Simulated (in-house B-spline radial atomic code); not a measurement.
# Bk⁹⁺: excited configurations in jj coupling

Wanted: excitation energies of Bk⁹⁺ as differences of total energies (ΔSCF).

Program: in-house B-spline radial atomic code version 1. Level of theory: Dirac-Hartree-Fock, average of configuration, Fermi nucleus, basis-set limit. These are calculated values, not measurements, unless marked.

## 1. Starting point

* element: berkelium (Z = 97)
* charge: +9
* electrons: 88
* configuration: 1s2 2s2 2p6 3s2 3p6 3d10 4s2 4p6 4d10 4f14 5s2 5p6 5d10 5f-6 6s2 6p-2
* Hamiltonian: Dirac-Coulomb
* nucleus: Fermi, rms radius 5.815 fm

In configurations, a minus sign after the shell means j = l − 1/2 and a plus sign j = l + 1/2; the count of electrons follows.

Settings of the run:

```ini
Z = 97
electrons = 88.0
configuration = 1s2 2s2 2p6 3s2 3p6 3d10 4s2 4p6 4d10 4f14 5s2 5p6 5d10 5f-6 6s2 6p-2
hamiltonian = dirac
method = hf
spin_polarised = False
nucleus = fermi
rms_radius = 5.815319278795736
mass_number = 247
atomic_mass = 247.070305889
speed_of_light = 137.035999084
```

From the earlier run of the reference: total energy -32164.302057 hartree. Levels, eight at most:

```tsv
orbital	occupation	energy (eV)	<r> (bohr)
5s1/2	2	-552.55	0.6048
5p1/2	2	-477.07	0.6258
5p3/2	4	-392.73	0.7001
5d3/2	4	-281.88	0.7692
5d5/2	6	-260.37	0.7888
6s1/2	2	-181.51	1.243
6p1/2	2	-157.63	1.329
5f5/2	6	-138.88	1.003
```

## 2. Configuration 1s2 2s2 2p6 3s2 3p6 3d10 4s2 4p6 4d10 4f-5 4f+8 5s2 5p6 5d10 5f-4 5f+2 6s2 6p-1 6p+1 9g+1

Settings of the run:

```ini
Z = 97
electrons = 88.0
configuration = 1s2 2s2 2p6 3s2 3p6 3d10 4s2 4p6 4d10 4f-5 4f+8 5s2 5p6 5d10 5f-4 5f+2 6s2 6p-1 6p+1 9g+1
hamiltonian = dirac
method = hf
spin_polarised = False
nucleus = fermi
rms_radius = 5.815319278795736
mass_number = 247
atomic_mass = 247.070305889
speed_of_light = 137.035999084
```

The program writes no log. Results of the run, from its result record (rounded, main fields):

```text
{
  "status": "converged",
  "iterations": 10,
  "energy [hartree]": {"total": -32139.8349326, "kinetic": 40511.3985159, "nuclear": -83488.648278, "coulomb": 11339.7793, "exact_exchange": -502.364470425},
  "breit [hartree]": {"gaunt": 51.05619, "retardation": -5.350304, "frequency_dependence": -1.30123},
  "qed [hartree]": {"self_energy": 42.83477, "uehling": -11.62552, "wichmann_kroll": 0.6553781},
  "recoil [hartree]": 0.03951422,
  "total_with_corrections [hartree]": -32063.5261261,
  "orbitals [hartree, bohr; first row names the columns]": [
    ["name", "occ", "eps", "<r>"],
    ["1s1/2", 2.0, -4878.096, 0.012602],
    ["2s1/2", 2.0, -942.74076, 0.052009],
    ["2p1/2", 2.0, -910.06181, 0.041832],
    ["2p3/2", 4.0, -726.28009, 0.052731],
    ["3s1/2", 2.0, -250.44749, 0.13563],
    ["3p1/2", 2.0, -235.53144, 0.1271],
    ["3p3/2", 4.0, -192.20727, 0.14655],
    ["3d3/2", 4.0, -169.01568, 0.12612],
    ["3d5/2", 6.0, -160.61884, 0.13182],
    ["4s1/2", 2.0, -72.309998, 0.29265],
    ["4p1/2", 2.0, -65.388647, 0.29017],
    ["4p3/2", 4.0, -53.613016, 0.32624],
    ["4d3/2", 4.0, -42.641206, 0.32082],
    ["4d5/2", 6.0, -40.609776, 0.33126],
    ["4f5/2", 5.0, -26.326877, 0.3138],
    ["4f7/2", 8.0, -25.754527, 0.3203],
    ["5s1/2", 2.0, -21.465155, 0.59903],
    ["5p1/2", 2.0, -18.599489, 0.61932],
    ["5p3/2", 4.0, -15.510071, 0.69107],
    ["5d3/2", 4.0, -11.217994, 0.75186],
    ["5d5/2", 6.0, -10.608174, 0.77424],
    ["5f5/2", 4.0, -5.8810478, 0.9557],
    ["5f7/2", 2.0, -5.7781107, 0.96717],
    ["6s1/2", 2.0, -7.3294527, 1.2144],
    ["6p1/2", 1.0, -6.4334061, 1.2918],
    ["6p3/2", 1.0, -5.6689076, 1.4381],
    ["9g9/2", 1.0, -0.66430596, 10.161]
  ],
  "sum_r [bohr^k]": {"-1": 860.9327, "1": 46.63403, "2": 146.0649},
  "energy_minus_base [hartree]": 24.4671246,
  "energy_minus_base_with_corrections [hartree]": 24.4587882
}
```

Run time: 2.1 s. Hardware: 1 thread, shared host.

energy_minus_base is the energy less that of the reference run.

## 3. Run with 1s2 2s2 2p6 3s2 3p6 3d10 4s2 4p6 4d10 4f-6 4f+7 5s2 5p6 5d10 5f-4 5f+2 6s2 6p-1 6p+1 10g-1

Settings of the run:

```ini
Z = 97
electrons = 88.0
configuration = 1s2 2s2 2p6 3s2 3p6 3d10 4s2 4p6 4d10 4f-6 4f+7 5s2 5p6 5d10 5f-4 5f+2 6s2 6p-1 6p+1 10g-1
hamiltonian = dirac
method = hf
spin_polarised = False
nucleus = fermi
rms_radius = 5.815319278795736
mass_number = 247
atomic_mass = 247.070305889
speed_of_light = 137.035999084
```

Result record:

```text
{
  "status": "converged",
  "iterations": 10,
  "energy [hartree]": {"total": -32140.3057483, "kinetic": 40512.9035662, "nuclear": -83489.6424935, "coulomb": 11338.8911435, "exact_exchange": -502.457964401},
  "breit [hartree]": {"gaunt": 51.07125, "retardation": -5.350318, "frequency_dependence": -1.300932},
  "qed [hartree]": {"self_energy": 42.83262, "uehling": -11.62546, "wichmann_kroll": 0.6553751},
  "recoil [hartree]": 0.0395117,
  "total_with_corrections [hartree]": -32063.9837008,
  "orbitals [hartree, bohr; first row names the columns]": [
    ["name", "occ", "eps", "<r>"],
    ["1s1/2", 2.0, -4878.0847, 0.012602],
    ["2s1/2", 2.0, -942.72746, 0.052009],
    ["2p1/2", 2.0, -910.05038, 0.041832],
    ["2p3/2", 4.0, -726.26527, 0.052731],
    ["3s1/2", 2.0, -250.44056, 0.13563],
    ["3p1/2", 2.0, -235.56841, 0.12713],
    ["3p3/2", 4.0, -192.1732, 0.14654],
    ["3d3/2", 4.0, -169.09504, 0.12618],
    ["3d5/2", 6.0, -160.54954, 0.13178],
    ["4s1/2", 2.0, -72.3232, 0.29267],
    ["4p1/2", 2.0, -65.480856, 0.29017],
    ["4p3/2", 4.0, -53.594753, 0.3263],
    ["4d3/2", 4.0, -42.797953, 0.32071],
    ["4d5/2", 6.0, -40.534947, 0.33143],
    ["4f5/2", 6.0, -26.390096, 0.31517],
    ["4f7/2", 7.0, -25.733593, 0.32036],
    ["5s1/2", 2.0, -21.489483, 0.59908],
    ["5p1/2", 2.0, -18.635107, 0.61921],
    ["5p3/2", 4.0, -15.531343, 0.69123],
    ["5d3/2", 4.0, -11.255209, 0.75152],
    ["5d5/2", 6.0, -10.626538, 0.77462],
    ["5f5/2", 4.0, -5.92305, 0.95187],
    ["5f7/2", 2.0, -5.790875, 0.96939],
    ["6s1/2", 2.0, -7.3558042, 1.2144],
    ["6p1/2", 1.0, -6.4611668, 1.2915],
    ["6p3/2", 1.0, -5.6941906, 1.438],
    ["10g7/2", 1.0, -0.53836924, 12.827]
  ],
  "sum_r [bohr^k]": {"-1": 860.9429, "1": 49.29368, "2": 214.8922},
  "energy_minus_base [hartree]": 23.9963089,
  "energy_minus_base_with_corrections [hartree]": 24.0012136
}
```

Run time: 2.2 s. Hardware: 1 thread, shared host.

## 4. Configuration 1s2 2s2 2p6 3s2 3p6 3d10 4s2 4p6 4d10 4f14 5s2 5p6 5d10 5f+5 6s2 6p-2 9g-1

Settings of the run:

```ini
Z = 97
electrons = 88.0
configuration = 1s2 2s2 2p6 3s2 3p6 3d10 4s2 4p6 4d10 4f14 5s2 5p6 5d10 5f+5 6s2 6p-2 9g-1
hamiltonian = dirac
method = hf
spin_polarised = False
nucleus = fermi
rms_radius = 5.815319278795736
mass_number = 247
atomic_mass = 247.070305889
speed_of_light = 137.035999084
```

Result record:

```text
{
  "status": "converged",
  "iterations": 10,
  "energy [hartree]": {"total": -32159.4304358, "kinetic": 40530.1428176, "nuclear": -83593.5879652, "coulomb": 11410.9227297, "exact_exchange": -506.908017889},
  "breit [hartree]": {"gaunt": 51.06176, "retardation": -5.348597, "frequency_dependence": -1.298906},
  "qed [hartree]": {"self_energy": 42.82758, "uehling": -11.62471, "wichmann_kroll": 0.655338},
  "recoil [hartree]": 0.03949107,
  "total_with_corrections [hartree]": -32083.1184731,
  "orbitals [hartree, bohr; first row names the columns]": [
    ["name", "occ", "eps", "<r>"],
    ["1s1/2", 2.0, -4876.999, 0.012602],
    ["2s1/2", 2.0, -941.58947, 0.052007],
    ["2p1/2", 2.0, -908.93197, 0.04183],
    ["2p3/2", 4.0, -725.12463, 0.052729],
    ["3s1/2", 2.0, -249.23854, 0.13564],
    ["3p1/2", 2.0, -234.33767, 0.12712],
    ["3p3/2", 4.0, -191.00535, 0.14658],
    ["3d3/2", 4.0, -167.83416, 0.12617],
    ["3d5/2", 6.0, -159.41762, 0.13185],
    ["4s1/2", 2.0, -71.365808, 0.29337],
    ["4p1/2", 2.0, -64.494706, 0.29094],
    ["4p3/2", 4.0, -52.741339, 0.32746],
    ["4d3/2", 4.0, -41.870345, 0.32222],
    ["4d5/2", 6.0, -39.747163, 0.33304],
    ["4f5/2", 6.0, -25.374683, 0.31824],
    ["4f7/2", 8.0, -24.855492, 0.32316],
    ["5s1/2", 2.0, -21.061916, 0.60367],
    ["5p1/2", 2.0, -18.156221, 0.62229],
    ["5p3/2", 4.0, -15.235424, 0.69866],
    ["5d3/2", 4.0, -10.745352, 0.76029],
    ["5d5/2", 6.0, -10.475025, 0.7854],
    ["5f7/2", 5.0, -5.6440186, 0.9887],
    ["6s1/2", 2.0, -7.2471311, 1.2232],
    ["6p1/2", 2.0, -6.2672121, 1.3106],
    ["9g7/2", 1.0, -0.65908874, 10.254]
  ],
  "sum_r [bohr^k]": {"-1": 862.0145, "1": 46.35662, "2": 147.5701},
  "energy_minus_base [hartree]": 4.87162134,
  "energy_minus_base_with_corrections [hartree]": 4.86644128
}
```

It took 1.8 s on 1 thread, shared host.

## 5. Configuration 1s2 2s2 2p6 3s2 3p6 3d10 4s2 4p6 4d10 4f-5 4f+8 5s2 5p6 5d10 5f-5 5f+1 5g+1 6s2 6p+2

Settings of the run:

```ini
Z = 97
electrons = 88.0
configuration = 1s2 2s2 2p6 3s2 3p6 3d10 4s2 4p6 4d10 4f-5 4f+8 5s2 5p6 5d10 5f-5 5f+1 5g+1 6s2 6p+2
hamiltonian = dirac
method = hf
spin_polarised = False
nucleus = fermi
rms_radius = 5.815319278795736
mass_number = 247
atomic_mass = 247.070305889
speed_of_light = 137.035999084
```

Result record:

```text
{
  "status": "converged",
  "iterations": 13,
  "energy [hartree]": {"total": -32140.7080056, "kinetic": 40510.1086263, "nuclear": -83513.3178932, "coulomb": 11365.6406833, "exact_exchange": -503.139421946},
  "breit [hartree]": {"gaunt": 51.0508, "retardation": -5.350144, "frequency_dependence": -1.302574},
  "qed [hartree]": {"self_energy": 42.83373, "uehling": -11.62481, "wichmann_kroll": 0.6553328},
  "recoil [hartree]": 0.0395284,
  "total_with_corrections [hartree]": -32064.4061494,
  "orbitals [hartree, bohr; first row names the columns]": [
    ["name", "occ", "eps", "<r>"],
    ["1s1/2", 2.0, -4877.829, 0.012602],
    ["2s1/2", 2.0, -942.45781, 0.052009],
    ["2p1/2", 2.0, -909.77444, 0.041832],
    ["2p3/2", 4.0, -725.99865, 0.052731],
    ["3s1/2", 2.0, -250.16076, 0.13563],
    ["3p1/2", 2.0, -235.24468, 0.12711],
    ["3p3/2", 4.0, -191.91889, 0.14655],
    ["3d3/2", 4.0, -168.73924, 0.12613],
    ["3d5/2", 6.0, -160.32414, 0.13181],
    ["4s1/2", 2.0, -72.022491, 0.29264],
    ["4p1/2", 2.0, -65.094469, 0.29019],
    ["4p3/2", 4.0, -53.326923, 0.3262],
    ["4d3/2", 4.0, -42.353938, 0.32082],
    ["4d5/2", 6.0, -40.319748, 0.33123],
    ["4f5/2", 5.0, -25.171953, 0.30909],
    ["4f7/2", 8.0, -25.455256, 0.32034],
    ["5s1/2", 2.0, -21.176545, 0.59896],
    ["5p1/2", 2.0, -18.316366, 0.61998],
    ["5p3/2", 4.0, -15.213535, 0.69051],
    ["5d3/2", 4.0, -10.978188, 0.75106],
    ["5d5/2", 6.0, -10.281939, 0.77425],
    ["5f5/2", 5.0, -6.4951248, 0.95628],
    ["5f7/2", 1.0, -5.4849295, 0.97055],
    ["5g9/2", 1.0, -2.1380727, 2.3144],
    ["6s1/2", 2.0, -7.0235945, 1.2182],
    ["6p3/2", 2.0, -5.3667472, 1.4449]
  ],
  "sum_r [bohr^k]": {"-1": 861.187, "1": 38.9224, "2": 34.701},
  "energy_minus_base [hartree]": 23.5940516,
  "energy_minus_base_with_corrections [hartree]": 23.578765
}
```

Wall time 2.1 s (1 thread, shared host).

## 6. Run with 1s2 2s2 2p6 3s2 3p6 3d10 4s2 4p6 4d10 4f14 5s2 5p6 5d10 5f-1 5f+4 6s2 6p-1 6p+1 8f-1

Settings of the run:

```ini
Z = 97
electrons = 88.0
configuration = 1s2 2s2 2p6 3s2 3p6 3d10 4s2 4p6 4d10 4f14 5s2 5p6 5d10 5f-1 5f+4 6s2 6p-1 6p+1 8f-1
hamiltonian = dirac
method = hf
spin_polarised = False
nucleus = fermi
rms_radius = 5.815319278795736
mass_number = 247
atomic_mass = 247.070305889
speed_of_light = 137.035999084
```

Result record:

```text
{
  "status": "converged",
  "iterations": 13,
  "energy [hartree]": {"total": -32159.3724338, "kinetic": 40528.0852053, "nuclear": -83594.6952245, "coulomb": 11412.9089188, "exact_exchange": -505.67133342},
  "breit [hartree]": {"gaunt": 51.05733, "retardation": -5.348628, "frequency_dependence": -1.300251},
  "qed [hartree]": {"self_energy": 42.8268, "uehling": -11.62407, "wichmann_kroll": 0.6552964},
  "recoil [hartree]": 0.03950184,
  "total_with_corrections [hartree]": -32083.0664498,
  "orbitals [hartree, bohr; first row names the columns]": [
    ["name", "occ", "eps", "<r>"],
    ["1s1/2", 2.0, -4876.9762, 0.012602],
    ["2s1/2", 2.0, -941.55296, 0.052007],
    ["2p1/2", 2.0, -908.89078, 0.04183],
    ["2p3/2", 4.0, -725.08965, 0.052729],
    ["3s1/2", 2.0, -249.20057, 0.13564],
    ["3p1/2", 2.0, -234.29935, 0.12713],
    ["3p3/2", 4.0, -190.96609, 0.14658],
    ["3d3/2", 4.0, -167.80571, 0.12618],
    ["3d5/2", 6.0, -159.37188, 0.13184],
    ["4s1/2", 2.0, -71.330853, 0.29336],
    ["4p1/2", 2.0, -64.453217, 0.29098],
    ["4p3/2", 4.0, -52.708429, 0.32743],
    ["4d3/2", 4.0, -41.835983, 0.32222],
    ["4d5/2", 6.0, -39.710279, 0.33303],
    ["4f5/2", 6.0, -25.352725, 0.31817],
    ["4f7/2", 8.0, -24.809104, 0.32323],
    ["5s1/2", 2.0, -21.031057, 0.60358],
    ["5p1/2", 2.0, -18.129464, 0.62369],
    ["5p3/2", 4.0, -15.196623, 0.69799],
    ["5d3/2", 4.0, -10.75978, 0.7593],
    ["5d5/2", 6.0, -10.405323, 0.78502],
    ["5f5/2", 1.0, -5.6271937, 0.98339],
    ["5f7/2", 4.0, -5.5994785, 0.98819],
    ["6s1/2", 2.0, -7.1877779, 1.224],
    ["6p1/2", 1.0, -6.2666586, 1.3061],
    ["6p3/2", 1.0, -5.558777, 1.4477],
    ["8f5/2", 1.0, -1.21673, 5.7169]
  ],
  "sum_r [bohr^k]": {"-1": 862.0259, "1": 41.94038, "2": 64.76855},
  "energy_minus_base [hartree]": 4.92962335,
  "energy_minus_base_with_corrections [hartree]": 4.91846458
}
```

It took 2.2 s on 1 thread, shared host.

## 7. 1s2 2s2 2p6 3s2 3p6 3d10 4s2 4p6 4d10 4f14 5s2 5p6 5d10 5f+6 6s2 6p+1 10d-1

Settings of the run:

```ini
Z = 97
electrons = 88.0
configuration = 1s2 2s2 2p6 3s2 3p6 3d10 4s2 4p6 4d10 4f14 5s2 5p6 5d10 5f+6 6s2 6p+1 10d-1
hamiltonian = dirac
method = hf
spin_polarised = False
nucleus = fermi
rms_radius = 5.815319278795736
mass_number = 247
atomic_mass = 247.070305889
speed_of_light = 137.035999084
```

Result record:

```text
{
  "status": "converged",
  "iterations": 10,
  "energy [hartree]": {"total": -32158.2228479, "kinetic": 40523.9648933, "nuclear": -83594.6462567, "coulomb": 11419.527811, "exact_exchange": -507.069295536},
  "breit [hartree]": {"gaunt": 51.03857, "retardation": -5.346882, "frequency_dependence": -1.30059},
  "qed [hartree]": {"self_energy": 42.82451, "uehling": -11.62334, "wichmann_kroll": 0.6552489},
  "recoil [hartree]": 0.0395044,
  "total_with_corrections [hartree]": -32081.9358295,
  "orbitals [hartree, bohr; first row names the columns]": [
    ["name", "occ", "eps", "<r>"],
    ["1s1/2", 2.0, -4876.9595, 0.012602],
    ["2s1/2", 2.0, -941.49878, 0.052006],
    ["2p1/2", 2.0, -908.83854, 0.04183],
    ["2p3/2", 4.0, -725.03546, 0.052728],
    ["3s1/2", 2.0, -249.11916, 0.13564],
    ["3p1/2", 2.0, -234.20679, 0.12712],
    ["3p3/2", 4.0, -190.89046, 0.14658],
    ["3d3/2", 4.0, -167.71198, 0.12617],
    ["3d5/2", 6.0, -159.3044, 0.13185],
    ["4s1/2", 2.0, -71.250628, 0.29338],
    ["4p1/2", 2.0, -64.362656, 0.29104],
    ["4p3/2", 4.0, -52.632531, 0.32744],
    ["4d3/2", 4.0, -41.752216, 0.32222],
    ["4d5/2", 6.0, -39.63757, 0.33307],
    ["4f5/2", 6.0, -25.2558, 0.31829],
    ["4f7/2", 8.0, -24.750075, 0.32319],
    ["5s1/2", 2.0, -20.961056, 0.60422],
    ["5p1/2", 2.0, -18.019611, 0.62431],
    ["5p3/2", 4.0, -15.164825, 0.69932],
    ["5d3/2", 4.0, -10.638122, 0.75929],
    ["5d5/2", 6.0, -10.432391, 0.78806],
    ["5f7/2", 6.0, -5.5944322, 0.99651],
    ["6s1/2", 2.0, -7.135005, 1.2294],
    ["6p3/2", 1.0, -5.5754787, 1.4553],
    ["10d3/2", 1.0, -0.83482928, 8.7392]
  ],
  "sum_r [bohr^k]": {"-1": 862.0254, "1": 44.74481, "2": 112.6168},
  "energy_minus_base [hartree]": 6.07920923,
  "energy_minus_base_with_corrections [hartree]": 6.04908489
}
```

Run time: 1.8 s. Hardware: 1 thread, shared host.

## 8. Energies above the reference

| net move | configuration | energy above the reference (eV) | with Breit, QED, recoil (eV) | largest <r> (bohr) |
| --- | --- | --- | --- | --- |
| 6×5f5/2 → 5×5f7/2, 9g7/2 | 1s2 2s2 2p6 3s2 3p6 3d10 4s2 4p6 4d10 4f14 5s2 5p6 5d10 5f+5 6s2 6p-2 9g-1 | 132.56 | 132.42 | 10.3 |
| 5×5f5/2, 6p1/2 → 4×5f7/2, 6p3/2, 8f5/2 | 1s2 2s2 2p6 3s2 3p6 3d10 4s2 4p6 4d10 4f14 5s2 5p6 5d10 5f-1 5f+4 6s2 6p-1 6p+1 8f-1 | 134.14 | 133.84 | 5.72 |
| 6×5f5/2, 2×6p1/2 → 10d3/2, 6×5f7/2, 6p3/2 | 1s2 2s2 2p6 3s2 3p6 3d10 4s2 4p6 4d10 4f14 5s2 5p6 5d10 5f+6 6s2 6p+1 10d-1 | 165.42 | 164.60 | 8.74 |
| 4f5/2, 5f5/2, 2×6p1/2 → 5f7/2, 5g9/2, 2×6p3/2 | 1s2 2s2 2p6 3s2 3p6 3d10 4s2 4p6 4d10 4f-5 4f+8 5s2 5p6 5d10 5f-5 5f+1 5g+1 6s2 6p+2 | 642.03 | 641.61 | 2.31 |
| 4f7/2, 2×5f5/2, 6p1/2 → 10g7/2, 2×5f7/2, 6p3/2 | 1s2 2s2 2p6 3s2 3p6 3d10 4s2 4p6 4d10 4f-6 4f+7 5s2 5p6 5d10 5f-4 5f+2 6s2 6p-1 6p+1 10g-1 | 652.97 | 653.11 | 12.8 |
| 4f5/2, 2×5f5/2, 6p1/2 → 2×5f7/2, 6p3/2, 9g9/2 | 1s2 2s2 2p6 3s2 3p6 3d10 4s2 4p6 4d10 4f-5 4f+8 5s2 5p6 5d10 5f-4 5f+2 6s2 6p-1 6p+1 9g+1 | 665.78 | 665.56 | 10.2 |

What this shows: At the bottom stands 6×5f5/2 → 5×5f7/2, 9g7/2 (132.56 eV), at the top 4f5/2, 2×5f5/2, 6p1/2 → 2×5f7/2, 6p3/2, 9g9/2 (665.78 eV). Koopmans' estimate of the ionisation threshold is 138.88 eV; 4 configurations exceed it by over 2 % and could autoionise. Two partly filled shells share a symmetry and can mix in the average, which may lower the energy, for: 5×5f5/2, 6p1/2 → 4×5f7/2, 6p3/2, 8f5/2; 4f5/2, 5f5/2, 2×6p1/2 → 5f7/2, 5g9/2, 2×6p3/2; 4f7/2, 2×5f5/2, 6p1/2 → 10g7/2, 2×5f7/2, 6p3/2; 4f5/2, 2×5f5/2, 6p1/2 → 2×5f7/2, 6p3/2, 9g9/2. These are averages over configurations, without correlation, not spectroscopic levels.
